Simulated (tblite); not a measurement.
# [CuN4]+ ([Cu(N2)2]+) at IPEA1-xTB

What is the vertical electron affinity of [CuN4]+ ([Cu(N2)2]+) at IPEA1-xTB? The job is set up through an ASE script.

The results are computed with tblite 0.8.0.

7 further runs of the same task are left out: 7 set aside as unsound or not needed.

**1. The molecule**

The species is [CuN4]+ (5 atoms), meant as a singlet with charge +1. SMILES: `N#[N]->[Cu+]<-[N]#N`. The shape comes from GFN2-xTB, which is rough for such elements, and wasn't checked as a minimum.

Bond lengths: Cu1–N2 1.833 Å, N2–N3 1.093 Å, Cu1–N4 1.834 Å, N4–N5 1.094 Å. Angles: Cu1–N2–N3 176.5°, N2–Cu1–N4 174.7°, Cu1–N4–N5 175.1°.

**2. Energy and gradient at IPEA1-xTB**

File calc.py:

```python
"""IPEA1-xTB energy and gradient with ASE"""
import json
import numpy as np
from ase import Atom, Atoms
from tblite.ase import TBLite
from ase.units import Debye

molecule = Atoms([
    Atom("Cu", (-0.047610, -0.031940, 0.000300)),
    Atom("N", (0.021260, 0.020600, 1.830880)),
    Atom("N", (0.002000, 0.023890, 2.924100)),
    Atom("N", (0.034590, -0.010850, -1.831340)),
    Atom("N", (-0.010230, -0.001700, -2.923940)),
])
start = molecule.get_positions()

molecule.calc = TBLite(
    method="IPEA1-xTB",
    charge=1,
    accuracy=0.1,
    spin_polarization=1.0,
    verbosity=0,
)
print(f"E: {molecule.get_potential_energy():.6f} eV")
print(f"Dipole: {np.linalg.norm(molecule.get_dipole_moment()) / Debye:.4f} D")
print("Charges:", np.round(molecule.get_charges(), 4))
print("Forces (eV/angstrom):")
for a, F in zip(molecule, molecule.get_forces()):
    print(f"{a.symbol:<2} {F[0]:11.6f} {F[1]:11.6f} {F[2]:11.6f}")
json.dump(dict(energy=molecule.get_potential_energy(), forces=molecule.get_forces().tolist(), dipole=molecule.get_dipole_moment().tolist(), charges=molecule.get_charges().tolist(),
               symbols=molecule.get_chemical_symbols(), start=start.tolist(), final=molecule.positions.tolist()), open("results.json", "w"))
```

Run with:

```
python calc.py
```

The log of the run:

```text
E: -521.396769 eV
Dipole: 0.3914 D
Charges: [0.5934 0.0888 0.1144 0.0889 0.1145]
Forces (eV/angstrom):
Cu    0.356172    0.154698   -0.008228
N    -0.216266   -0.113190   -1.091459
N     0.049394    0.017108   -0.698388
N    -0.271537   -0.060399    1.071128
N     0.082237    0.001782    0.726947
```

It took 0.41 s on 1 thread of Intel Xeon at 2.70GHz, shared host.

**3. Doublet neutral CuN4 at the same level**

File xtb_job.py:

```python
"""IPEA1-xTB energy and gradient with ASE"""
import json
import numpy as np
from ase import Atoms
from tblite.ase import TBLite
from ase.units import Debye

system = Atoms(
    symbols=["Cu", "N", "N", "N", "N"],
    positions=[
        [-0.047610, -0.031940, 0.000300],
        [0.021260, 0.020600, 1.830880],
        [0.002000, 0.023890, 2.924100],
        [0.034590, -0.010850, -1.831340],
        [-0.010230, -0.001700, -2.923940],
    ],
)
start = system.get_positions()

system.calc = TBLite(
    method="IPEA1-xTB",
    charge=0,
    multiplicity=2,
    accuracy=0.1,
    spin_polarization=1.0,
)
print(f"E: {system.get_potential_energy():.6f} eV")
print(f"Dipole: {np.linalg.norm(system.get_dipole_moment()) / Debye:.4f} D")
for a, q in zip(system, system.get_charges()):
    print(f"{a.symbol}{a.index + 1} {q:+.4f}")
print("Forces (eV/angstrom):")
for a, F in zip(system, system.get_forces()):
    print(f"{a.symbol:<2} {F[0]:11.6f} {F[1]:11.6f} {F[2]:11.6f}")
json.dump(dict(energy=system.get_potential_energy(), forces=system.get_forces().tolist(), dipole=system.get_dipole_moment().tolist(), charges=system.get_charges().tolist(),
               symbols=system.get_chemical_symbols(), start=start.tolist(), final=system.positions.tolist()), open("results.json", "w"))
```

Run with:

```
python xtb_job.py
```

The log of the run:

```text
------------------------------------------------------------
  cycle        total energy    energy error   density error
------------------------------------------------------------
      1     -19.46985232071  -1.9713786E+01   3.9806486E-01
      2     -19.54538334514  -7.5531024E-02   2.3983137E-01
      3     -19.51939778354   2.5985562E-02   1.4677863E-01
      4     -19.55950091229  -4.0103129E-02   4.7659252E-02
      5     -19.56918111629  -9.6802040E-03   3.7224766E-03
      6     -19.56918567952  -4.5632245E-06   2.3268283E-03
      7     -19.56917455146   1.1128060E-05   1.7790595E-03
      8     -19.56918990743  -1.5355975E-05   3.4771541E-04
      9     -19.56918997392  -6.6491090E-08   8.7845784E-05
     10     -19.56918998111  -7.1821553E-09   3.4573531E-05
     11     -19.56918998374  -2.6319391E-09   1.9967544E-05
     12     -19.56918998392  -1.8187407E-10   5.5865568E-07
------------------------------------------------------------

 total:                                   0.008 sec
E: -532.504783 eV
Dipole: 0.0285 D
Cu1 +0.2330
N2 -0.0347
N3 -0.0817
N4 -0.0348
N5 -0.0818
Forces (eV/angstrom):
Cu    0.249349    0.108766   -0.008729
N    -0.044560   -0.112828   -7.009822
N    -0.060774    0.033245    4.983135
N    -0.007096   -0.062745    6.996618
N    -0.136919    0.033562   -4.961202
```

It took 0.31 s on 1 thread of Intel Xeon at 2.70GHz, shared host.

**4. Outcome**

At IPEA1-xTB:

| quantity | value |
| --- | --- |
| singlet [CuN4]+: total energy | -19.16098 Eh |
| singlet [CuN4]+: largest force on an atom | 1.118 eV/Å |
| doublet neutral CuN4: total energy | -19.56919 Eh |
| doublet neutral CuN4: dipole moment | 0.03 D |
| doublet neutral CuN4: largest force on an atom | 7.011 eV/Å |
| vertical electron affinity (to the doublet neutral) | 11.108 eV |

In words: At fixed nuclei the extra electron is bound by 11.11 eV (1072 kJ/mol). The largest force (singlet [CuN4]+) is 1.12 eV/Å: the shape isn't a stationary point for this species at this level. No empirical shift is applied, and without it xTB methods put this difference several eV too high.
